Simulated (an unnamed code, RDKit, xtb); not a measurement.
# Isomers of C3H10FNSi2, a sample narrowed down

Which of a sample of isomers of C3H10FNSi2 is the most stable in the gas at 298.15 K, and what are its properties? The sample is small against all isomers, and the most stable one of this formula need not be in it.

The funnel: GFN2-xTB relaxations, single points with a density functional, relaxations at B3LYP/def2-SVP, harmonic vibrations (at GFN2-xTB), and a last energy at a higher level. All values are calculated.

**1. Candidates**

Isomers were taken from a list of plausible structures; this is a sample, not all of them. That gives 14 candidates.

```csv
label,SMILES,spin
c012,C=C(CF)[SiH2]N[SiH3],singlet
c057,FC1([SiH2]N[SiH3])CC1,singlet
c118,F[C@@H]1C[C@@H]1[SiH2]N[SiH3],singlet
c146,C=N[Si@H]([SiH3])CCF,singlet
c197,FC[C@H]1C[SiH2]N[SiH2]1,singlet
c209,FC[Si@@H]1CC[SiH2]N1,singlet
c413,N[Si@@H](CF)[C@@H]1C[SiH2]1,singlet
c431,F[Si@@H]1CC[SiH2]NC1,singlet
c521,C/C(=C\F)N([SiH3])[SiH3],singlet
c527,CN[SiH2]/C(F)=C\[SiH3],singlet
c541,F[C@@H]1[SiH2]NC[C@H]1[SiH3],singlet
c588,F[C@@H]1C[C@H]1N([SiH3])[SiH3],singlet
c625,C=C(F)[SiH2][SiH2]NC,singlet
c898,F[Si@H]([SiH3])NC1CC1,singlet
```

Candidates are built by distance geometry, with a force field where one applies, in up to four conformers (letters a to d).

**2. Cheap relaxation of all starts**

All 45 starts are relaxed the same way. One of them, c527a (taken from a list of plausible isomers, embedded by distance geometry and MMFF94), in full:

start.xyz reads:

```xyz
17
c527a
C     -0.031923    -0.063205    -2.771199
C     -1.976614     1.483787     0.804698
C     -1.065092     1.641022     1.765717
F     -3.097337     2.128803     0.926650
N     -0.486551     0.699284    -1.614055
Si    -1.886277     0.287218    -0.634001
Si     0.618471     0.920832     1.992946
H      0.852631     0.351960    -3.130721
H     -0.825253    -0.065174    -3.557973
H      0.116727    -1.089014    -2.490522
H     -0.559541     1.666854    -1.846617
H     -1.794352    -1.130035    -0.295329
H     -3.069741     0.594489    -1.560632
H     -1.273498     2.374987     2.566572
H      1.049708     1.122404     3.412373
H      0.639722    -0.535924     1.732343
H      1.608212     1.601703     1.155456
```

Command:

```bash
xtb start.xyz --gfn 2 --opt
```

What it wrote, shortened:

```text
* xtb version 6.7.1
[...]
          :  # basis functions                  50          :
[...]
          :  # electrons                        42          :
[...]
          :  Hamiltonian                  GFN2-xTB          :
[...]
          :  net charge                          0          :
          :  unpaired electrons                  0          :
[...]
   *** convergence criteria satisfied after 14 iterations ***
[...]
   *** GEOMETRY OPTIMIZATION CONVERGED AFTER 25 ITERATIONS ***
[...]
   *** convergence criteria satisfied after 3 iterations ***
[...]
         ::                     SUMMARY                     ::
         :::::::::::::::::::::::::::::::::::::::::::::::::::::
         :: total energy             -22.615396772192 Eh    ::
         :: gradient norm              0.000497378451 Eh/a0 ::
         :: HOMO-LUMO gap              3.605522778369 eV    ::
         ::.................................................::
         :: SCC energy               -22.861097378862 Eh    ::
         :: -> isotropic ES            0.045147775113 Eh    ::
         :: -> anisotropic ES          0.005935526748 Eh    ::
         :: -> anisotropic XC          0.004433893038 Eh    ::
         :: -> dispersion             -0.012865824577 Eh    ::
         :: repulsion energy           0.245700606670 Eh    ::
         :: add. restraining           0.000000000000 Eh    ::
         :: total charge              -0.000000000000 e     ::
         :::::::::::::::::::::::::::::::::::::::::::::::::::::
[...]
        21        2.0000           -0.3770877             -10.2611 (HOMO)
        22                         -0.2445871              -6.6556 (LUMO)
[...]
     #   Z          covCN         q      C6AA      α(0)
     1   6 C        3.715    -0.028    21.204     6.579
     2   6 C        2.655     0.031    27.285     8.546
     3   6 C        2.794    -0.166    32.283     9.308
     4   9 F        0.795    -0.258    11.854     4.067
     5   7 N        2.588    -0.323    28.321     7.904
     6  14 Si       3.579     0.470    99.177    19.148
     7  14 Si       3.647     0.441    99.017    19.080
     8   1 H        0.924     0.041     2.441     2.443
     9   1 H        0.924     0.025     2.661     2.551
    10   1 H        0.925     0.035     2.516     2.481
    11   1 H        0.861     0.150     1.402     1.855
    12   1 H        0.917    -0.088     5.171     3.556
    13   1 H        0.916    -0.073     4.702     3.391
    14   1 H        0.925     0.037     2.486     2.466
[...]
     #   Z sym  total        # sym  WBO       # sym  WBO       # sym  WBO
 ---------------------------------------------------------------------------
     1   6 C    3.982 --     5 N    1.041    10 H    0.993     8 H    0.982
                             9 H    0.980
     2   6 C    3.828 --     3 C    1.911     4 F    0.951     6 Si   0.836
     3   6 C    3.966 --     2 C    1.911    14 H    0.968     7 Si   0.911
     4   9 F    1.067 --     2 C    0.951
     5   7 N    3.276 --     6 Si   1.149     1 C    1.041    11 H    0.960
     6  14 Si   3.791 --     5 N    1.149    13 H    0.883    12 H    0.882
                             2 C    0.836
     7  14 Si   3.653 --     3 C    0.911    15 H    0.897    16 H    0.896
                            17 H    0.893
     8   1 H    0.998 --     1 C    0.982
     9   1 H    0.999 --     1 C    0.980
    10   1 H    0.999 --     1 C    0.993
[...]
molecular dipole:
                 x           y           z       tot (Debye)
 q only:        0.918      -0.578      -0.601
   full:        0.735      -0.272      -0.695       2.662
molecular quadrupole (traceless):
[...]
          | TOTAL ENERGY              -22.615396772192 Eh   |
          | GRADIENT NORM               0.000497378451 Eh/α |
          | HOMO-LUMO GAP               3.605522778369 eV   |
           -------------------------------------------------
[...]
```

**3. What the search left**

45 of the 45 relaxations converged; 3 ended on a minimum already found. 42 distinct structures remain, the lowest 22 here:

```csv
label,start,SMILES after,spin,energy (kcal/mol)
c431a,drawn,F[Si@@H]1CC[SiH2]NC1,singlet,0.0
c431b,drawn,F[Si@@H]1CC[SiH2]NC1,singlet,3.6
c898a,drawn,F[Si@H]([SiH3])NC1CC1,singlet,10.6
c898c,drawn,F[Si@H]([SiH3])NC1CC1,singlet,10.8
c898d,drawn,F[Si@H]([SiH3])NC1CC1,singlet,11.5
c197a,drawn,FC[C@H]1C[SiH2]N[SiH2]1,singlet,17.7
c197c,drawn,FC[C@H]1C[SiH2]N[SiH2]1,singlet,18.4
c197b,drawn,FC[C@H]1C[SiH2]N[SiH2]1,singlet,18.5
c521a,drawn,C/C(=C\F)N([SiH3])[SiH3],singlet,22.3
c588a,drawn,F[C@@H]1C[C@H]1N([SiH3])[SiH3],singlet,27.4
c209d,drawn,FC[Si@@H]1CC[SiH2]N1,singlet,27.6
c209c,drawn,FC[Si@@H]1CC[SiH2]N1,singlet,27.9
c209b,drawn,FC[Si@@H]1CC[SiH2]N1,singlet,29.4
c118d,drawn,F[C@@H]1C[C@@H]1[SiH2]N[SiH3],singlet,31.4
c118a,drawn,F[C@@H]1C[C@@H]1[SiH2]N[SiH3],singlet,31.4
c118b,drawn,F[C@@H]1C[C@@H]1[SiH2]N[SiH3],singlet,31.6
c118c,drawn,F[C@@H]1C[C@@H]1[SiH2]N[SiH3],singlet,32.1
c057a,drawn,FC1([SiH2]N[SiH3])CC1,singlet,32.3
c057b,drawn,FC1([SiH2]N[SiH3])CC1,singlet,32.9
c057c,drawn,FC1([SiH2]N[SiH3])CC1,singlet,33.1
c541a,drawn,F[C@@H]1[SiH2]NC[C@H]1[SiH3],singlet,33.2
c541c,drawn,F[C@@H]1[SiH2]NC[C@H]1[SiH3],singlet,33.4
```

**4. Screening with a density functional**

A choice of the minima (the low ones first, few conformers of a pattern, up to a cap) and the lowest that fell apart get a single point at r2SCAN-D4/def2-SVP on the tight-binding geometry, and one at HF/STO-3G for comparison. The lowest singlets are also tried as triplets at the same geometry (label ending in t). Within 30 kcal/mol but not screened, among others: c898d, c197b, c209b. The first, c431a:

input.yaml reads:

```yaml
basis:
  gaussian: {orbitals: def2-SVP}
crystal:
  periodic: [false, false, false]
  atoms:
    - {symbol: C, position_ang: [-0.452922, -1.767468, -0.537095]}
    - {symbol: C, position_ang: [-1.760807, -1.092829, -0.115971]}
    - {symbol: C, position_ang: [0.921810, 0.986812, -0.219099]}
    - {symbol: F, position_ang: [2.393403, -1.401531, -0.510585]}
    - {symbol: "N", position_ang: [-0.426117, 1.503843, -0.056429]}
    - {symbol: Si, position_ang: [1.036102, -0.865537, 0.200986]}
    - {symbol: Si, position_ang: [-1.837323, 0.726399, -0.655264]}
    - {symbol: H, position_ang: [1.249467, -1.120438, 1.621516]}
    - {symbol: H, position_ang: [-0.459641, -2.818412, -0.235555]}
    - {symbol: H, position_ang: [-0.384289, -1.764454, -1.628239]}
    - {symbol: H, position_ang: [-2.607953, -1.636791, -0.537625]}
    - {symbol: H, position_ang: [-1.862251, -1.160058, 0.968008]}
    - {symbol: H, position_ang: [-2.939226, 1.446062, -0.014500]}
    - {symbol: H, position_ang: [-1.998317, 0.751557, -2.124260]}
    - {symbol: H, position_ang: [-0.440203, 2.513043, -0.080322]}
    - {symbol: H, position_ang: [1.592774, 1.555552, 0.432055]}
    - {symbol: H, position_ang: [1.286901, 1.146416, -1.245071]}
hamiltonian: {xc: {name: r2SCAN}, dispersion: d4}
scf: {lower_state_search: off}
```

Command:

```bash
dft run input.yaml --threads 2 --pin off --max-ram 5220MiB --events-out events.jsonl --progress --plain --runs-dir runs
```

What it wrote, shortened:

```text
Warning: RAYON_NUM_THREADS=2 ignored (pool sized by the plan → 2); use --threads N
Functional definition: r2SCAN
  name "r2SCAN"
[...]
1766 factors; their error is unknown
[...]
mean field -23222.54016530 eV, -853.4126102718 hartree, gradient 2.6e-6 eV, S^2 0.000000; 0 other end points of the search recorded, 0 dependent functions left out
reference -23222.54017747 eV, -853.4126107189 hartree; 36, 36 occupied and 120, 120 virtual orbitals, 1766 factors
Total energy: -23222.66435194 eV, -853.4171740465 hartree
Checks for a lower state left out: stability, starts, cluster_reference, orbital_swaps, neighbouring_geometries, increment
```

Wall time 4.5 s (2 threads of Intel Xeon at 2.70GHz, shared host).

Relative energies in kcal/mol, each column from its lowest structure that stays in one piece:

```csv
label,SMILES,spin,GFN2-xTB,HF/STO-3G,r2SCAN-D4/def2-SVP
c431a,F[Si@@H]1CC[SiH2]NC1,singlet,0.0,0.0,0.0
c431b,F[Si@@H]1CC[SiH2]NC1,singlet,3.6,2.8,2.2
c197a,FC[C@H]1C[SiH2]N[SiH2]1,singlet,17.7,8.1,25.0
c209d,FC[Si@@H]1CC[SiH2]N1,singlet,27.6,1.5,25.1
c197c,FC[C@H]1C[SiH2]N[SiH2]1,singlet,18.4,8.5,25.2
c209c,FC[Si@@H]1CC[SiH2]N1,singlet,27.9,1.6,25.4
c898a,F[Si@H]([SiH3])NC1CC1,singlet,10.6,54.3,36.7
c898c,F[Si@H]([SiH3])NC1CC1,singlet,10.8,52.8,37.5
c521a,C/C(=C\F)N([SiH3])[SiH3],singlet,22.3,58.1,60.2
c588a,F[C@@H]1C[C@H]1N([SiH3])[SiH3],singlet,27.4,61.4,69.9
c431at,F[Si@@H]1CC[SiH2]NC1,triplet,–,–,126.4
c197at,FC[C@H]1C[SiH2]N[SiH2]1,triplet,–,–,158.6
```

Measured from c431a, GFN2-xTB misplaces c588a by 42 kcal/mol against r2SCAN-D4/def2-SVP, so minima dropped on its energies alone could hide the lowest isomer.

**5. Third filter: density-functional geometries**

3 candidates are relaxed at B3LYP/def2-SVP (chosen among the lowest in one piece, one conformer a pattern). The first, c431a:

input.yaml, as its differences from that of step 4:

```diff
@@ -1,3 +1,4 @@
 basis:
-  gaussian: {orbitals: def2-SVP}
+  gaussian:
+    orbitals: def2-SVP
 crystal:
@@ -22,3 +23,7 @@
     - {symbol: H, position_ang: [1.286901, 1.146416, -1.245071]}
-hamiltonian: {xc: {name: r2SCAN}, dispersion: d4}
-scf: {lower_state_search: off}
+hamiltonian:
+  xc: {name: B3LYP}
+relax:
+  f_tol: 0.006
+scf:
+  lower_state_search: "off"
```

Command:

```bash
dft run input.yaml --threads 2 --pin off --max-ram 5220MiB --events-out events.jsonl --progress --plain --runs-dir runs
```

What it wrote, shortened:

```text
Warning: RAYON_NUM_THREADS=2 ignored (pool sized by the plan → 2); use --threads N
[...]
Functional definition: B3LYP
  name "B3LYP"
[...]
1680 factors; integrals over basis functions are off by at most 6.2e-4 eV
[...]
mean field -23229.02714617 eV, -853.6510024216 hartree, gradient 2.4e-6 eV, S^2 0.000000; 0 other end points of the search recorded, 0 dependent functions left out
[...]
reference -23229.02743944 eV, -853.6510131993 hartree; 36, 36 occupied and 120, 120 virtual orbitals, 1680 factors
relax step   1: F+E_penalty+E_count = -23229.02714617 eV  Δ(F+E_penalty+E_count) = +0.000e0 eV  max|allowed force component| = 6.748e-1 eV/Å  Δτ_max = 0.0000 Å  (16 SCF iters, accepted)
[...]
relax step   3: F+E_penalty+E_count = -23229.15306482 eV  Δ(F+E_penalty+E_count) = -1.072e-2 eV  max|allowed force component| = 1.317e-1 eV/Å  Δτ_max = 0.0310 Å  (20 SCF iters, accepted)
[...]
Atom 8 at    -0.400072    -2.819098    -0.205279 Å, force     0.000046     0.001130     0.000593 eV/Å
Atom 9 at    -0.301156    -1.773943    -1.620299 Å, force     0.000162     0.000572     0.000967 eV/Å
Atom 10 at    -2.619837    -1.642610    -0.615213 Å, force    -0.000819     0.000287     0.000571 eV/Å
Atom 11 at    -1.946187    -1.168814     0.945694 Å, force    -0.000030     0.000267    -0.000454 eV/Å
Atom 12 at    -3.014864     1.439009     0.006407 Å, force    -0.000502    -0.001588     0.002325 eV/Å
Atom 13 at    -2.016466     0.822961    -2.113269 Å, force    -0.000822    -0.003064    -0.000411 eV/Å
Atom 14 at    -0.436555     2.483747     0.137107 Å, force    -0.000057    -0.002058    -0.000219 eV/Å
Atom 15 at     1.691306     1.537499     0.286262 Å, force     0.000055     0.000058     0.000248 eV/Å
Atom 16 at     1.249492     1.107436    -1.369224 Å, force     0.001217    -0.002436     0.001472 eV/Å
Dipole moment:    -0.208578     0.202039     0.055426 e Å
Checks for a lower state left out: stability, starts, cluster_reference, orbital_swaps, neighbouring_geometries, increment
```

Wall time 65 s (2 threads of Intel Xeon at 2.70GHz, shared host).

Energy change by step (eV): 0.0000, -0.1152, -0.1259, -0.1267, -0.1310, -0.1324, -0.1330, -0.1331, -0.1331.

After the run. Some bond lengths: C1–C2 1.552 Å, C3–N5 1.470 Å, C1–Si6 1.882 Å, C3–Si6 1.893 Å, F4–Si6 1.638 Å, C2–Si7 1.894 Å, N5–Si7 1.749 Å, Si6–H8 1.489 Å, C1–H9 1.105 Å, C1–H10 1.106 Å, C2–H11 1.105 Å, C2–H12 1.105 Å, Si7–H13 1.492 Å, Si7–H14 1.504 Å, N5–H15 1.017 Å, C3–H16 1.104 Å. Some angles: C1–C2–Si7 112.8°, C2–C1–Si6 112.8°, C3–N5–Si7 123.3°, N5–C3–Si6 109.1°, C1–Si6–C3 108.9°, C1–Si6–F4 109.1°, C3–Si6–F4 108.6°, C2–Si7–N5 106.8°, C1–C2–H11 110.5°, C1–C2–H12 110.2°.

**6. After refinement**

```csv
label,spin,r2SCAN-D4/def2-SVP (kcal/mol),"B3LYP/def2-SVP, relaxed (kcal/mol)",time
c431a,singlet,0.0,0.0,65 s
c209d,singlet,25.1,24.5,60 s
c197a,singlet,25.0,24.9,58 s
```

c431a: Some bond lengths: C1–C2 1.552 Å, C3–N5 1.470 Å, C1–Si6 1.882 Å, C3–Si6 1.893 Å, F4–Si6 1.638 Å, C2–Si7 1.894 Å, N5–Si7 1.749 Å, Si6–H8 1.489 Å, C1–H9 1.105 Å, C1–H10 1.106 Å, C2–H11 1.105 Å, C2–H12 1.105 Å, Si7–H13 1.492 Å, Si7–H14 1.504 Å, N5–H15 1.017 Å, C3–H16 1.104 Å. Some angles: C1–C2–Si7 112.8°, C2–C1–Si6 112.8°, C3–N5–Si7 123.3°, N5–C3–Si6 109.1°, C1–Si6–C3 108.9°, C1–Si6–F4 109.1°, C3–Si6–F4 108.6°, C2–Si7–N5 106.8°, C1–C2–H11 110.5°, C1–C2–H12 110.2°.

c209d: Some bond lengths: C2–C3 1.555 Å, C1–F4 1.398 Å, C1–Si6 1.905 Å, C2–Si6 1.902 Å, N5–Si6 1.748 Å, C3–Si7 1.904 Å, N5–Si7 1.751 Å, C1–H8 1.107 Å, C1–H9 1.106 Å, Si6–H10 1.496 Å, C2–H11 1.105 Å, C2–H12 1.103 Å, C3–H13 1.103 Å, C3–H14 1.104 Å, Si7–H15 1.498 Å, Si7–H16 1.495 Å. Some angles: C2–C3–Si7 108.6°, C3–C2–Si6 108.4°, F4–C1–Si6 108.7°, C1–Si6–C2 113.3°, C1–Si6–N5 112.0°, C2–Si6–N5 98.8°, Si6–N5–Si7 115.4°, C3–Si7–N5 98.5°, C2–C3–H13 111.9°, C2–C3–H14 109.9°.

c197a: Some bond lengths: C1–C2 1.520 Å, C2–C3 1.551 Å, C1–F4 1.390 Å, C3–Si6 1.903 Å, N5–Si6 1.748 Å, C2–Si7 1.917 Å, N5–Si7 1.753 Å, C1–H8 1.105 Å, C1–H9 1.105 Å, C2–H10 1.106 Å, C3–H11 1.104 Å, C3–H12 1.106 Å, Si6–H13 1.498 Å, Si6–H14 1.495 Å, N5–H15 1.016 Å, Si7–H16 1.492 Å. Some angles: C1–C2–C3 113.0°, C1–C2–Si7 113.8°, C3–C2–Si7 108.1°, C2–C1–F4 109.8°, C2–C3–Si6 108.6°, C3–Si6–N5 98.5°, Si6–N5–Si7 115.6°, C2–Si7–N5 98.3°, C1–C2–H10 107.7°, C3–C2–H10 108.7°.

**7. Are they minima? Harmonic frequencies**

The lowest few in one piece go on as finalists. In this search the thermal terms come from GFN2-xTB at its own nearest minimum. The first, c431a:

start.xyz reads:

```xyz
17
c431a
C     -0.427255    -1.760966    -0.521324
C     -1.779986    -1.101085    -0.144395
C      0.945953     0.979371    -0.307249
F      2.428839    -1.475866    -0.443852
N     -0.403893     1.477957    -0.008805
Si     1.055668    -0.844434     0.188508
Si    -1.861754     0.730012    -0.620324
H      1.148175    -0.989009     1.667806
H     -0.400072    -2.819098    -0.205279
H     -0.301156    -1.773943    -1.620299
H     -2.619837    -1.642610    -0.615213
H     -1.946187    -1.168814     0.945694
H     -3.014864     1.439009     0.006407
H     -2.016466     0.822961    -2.113269
H     -0.436555     2.483747     0.137107
H      1.691306     1.537499     0.286262
H      1.249492     1.107436    -1.369224
```

Command:

```bash
xtb start.xyz --gfn 2 --ohess tight
```

What it wrote, shortened:

```text
* xtb version 6.7.1
[...]
          :  # basis functions                  50          :
[...]
          :  # electrons                        42          :
[...]
          :  Hamiltonian                  GFN2-xTB          :
[...]
          :  net charge                          0          :
          :  unpaired electrons                  0          :
[...]
   *** convergence criteria satisfied after 14 iterations ***
[...]
   *** GEOMETRY OPTIMIZATION CONVERGED AFTER 13 ITERATIONS ***
[...]
   *** convergence criteria satisfied after 3 iterations ***
[...]
         ::                     SUMMARY                     ::
         :::::::::::::::::::::::::::::::::::::::::::::::::::::
         :: total energy             -22.707367708183 Eh    ::
         :: gradient norm              0.000166328376 Eh/a0 ::
         :: HOMO-LUMO gap              5.175430694142 eV    ::
         ::.................................................::
         :: SCC energy               -22.938463249456 Eh    ::
         :: -> isotropic ES            0.050850534092 Eh    ::
         :: -> anisotropic ES          0.005098378175 Eh    ::
         :: -> anisotropic XC          0.004618428923 Eh    ::
         :: -> dispersion             -0.013562038271 Eh    ::
         :: repulsion energy           0.231095541273 Eh    ::
         :: add. restraining           0.000000000000 Eh    ::
         :: total charge               0.000000000000 e     ::
         :::::::::::::::::::::::::::::::::::::::::::::::::::::
[...]
        21        2.0000           -0.3662065              -9.9650 (HOMO)
        22                         -0.1760130              -4.7896 (LUMO)
[...]
molecular dipole:
                 x           y           z       tot (Debye)
 q only:       -0.342       0.352       0.232
   full:       -0.401       0.395       0.084       1.448
molecular quadrupole (traceless):
[...]
          | TOTAL ENERGY              -22.707367708186 Eh   |
          | TOTAL ENTHALPY            -22.571214306186 Eh   |
          | TOTAL FREE ENERGY         -22.614979445652 Eh   |
          | GRADIENT NORM               0.000166394449 Eh/α |
[...]
```

**8. Thermal terms of the finalists**

As xtb prints them, at 298.15 K, with its own treatment of low modes:

```csv
label,SMILES,spin,lowest mode (cm⁻¹),zero-point (kcal/mol),G − E (kcal/mol)
c431a,F[Si@@H]1CC[SiH2]NC1,singlet,68,79.1,58.0
c209d,FC[Si@@H]1CC[SiH2]N1,singlet,41,78.3,56.5
c197a,FC[C@H]1C[SiH2]N[SiH2]1,singlet,67,77.3,55.9
```

**9. The final energy**

Single points at CCSD(T)/def2-SVP + MP2/def2-TZVPP - MP2/def2-SVP on the refined geometries decide the order.

c431a, CCSD(T)/def2-SVP:

input.yaml reads:

```yaml
crystal:
  periodic: [false, false, false]
  atoms:
    - symbol: C
      position_ang: [-0.427255, -1.760966, -0.521324]
    - symbol: C
      position_ang: [-1.779986, -1.101085, -0.144395]
    - symbol: C
      position_ang: [0.945953, 0.979371, -0.307249]
    - symbol: F
      position_ang: [2.428839, -1.475866, -0.443852]
    - symbol: "N"
      position_ang: [-0.403893, 1.477957, -0.008805]
    - symbol: Si
      position_ang: [1.055668, -0.844434, 0.188508]
    - symbol: Si
      position_ang: [-1.861754, 0.730012, -0.620324]
    - symbol: H
      position_ang: [1.148175, -0.989009, 1.667806]
    - symbol: H
      position_ang: [-0.400072, -2.819098, -0.205279]
    - symbol: H
      position_ang: [-0.301156, -1.773943, -1.620299]
    - symbol: H
      position_ang: [-2.619837, -1.642610, -0.615213]
    - symbol: H
      position_ang: [-1.946187, -1.168814, 0.945694]
    - symbol: H
      position_ang: [-3.014864, 1.439009, 0.006407]
    - symbol: H
      position_ang: [-2.016466, 0.822961, -2.113269]
    - symbol: H
      position_ang: [-0.436555, 2.483747, 0.137107]
    - symbol: H
      position_ang: [1.691306, 1.537499, 0.286262]
    - symbol: H
      position_ang: [1.249492, 1.107436, -1.369224]
basis:
  gaussian:
    orbitals: def2-SVP
correlation:
  method: ccsd_t
  frozen_orbitals: {H: 0, Si: 5, C: 1, F: 1, "N": 1}
```

Command:

```bash
dft run input.yaml --threads 2 --pin off --max-ram 5220MiB --events-out events.jsonl --progress --plain --runs-dir runs
```

What it wrote, shortened:

```text
Warning: RAYON_NUM_THREADS=2 ignored (pool sized by the plan → 2); use --threads N
Functional definition: HF
  name "HF"
[...]
1562 factors; integrals over basis functions are off by at most 1.3e-3 eV
[...]
mean field -23153.65190108 eV, -850.8810132559 hartree, gradient 2.9e-6 eV, S^2 0.000000; 0 other end points of the search recorded, 0 dependent functions left out
15 core orbitals not correlated: weight in the atoms' cores, before any rotation towards them, 1.000 or more for the frozen orbitals, at most 0.000 for the correlated occupied ones
reference -23153.65190108 eV, -850.8810132559 hartree; 21, 21 occupied and 120, 120 virtual orbitals, 1562 factors
second order -26.26837858 eV of doubles, -0.00000000 eV of singles
cycle   1  -27.43441397 eV  change    -1.2e0 eV  update   1.1e-1
[...]
cycle   9  -28.27515090 eV  change   -9.5e-6 eV  update   2.1e-5
perturbative correction -0.78617037 eV, -0.0288912281 hartree
Total energy: -23182.71322235 eV, -851.9489971139 hartree
```

Run time: 54 s. Hardware: 2 threads of Intel Xeon at 2.70GHz, shared host; peak memory 1.5 GiB.

(Part 1 of 2 ends here.)
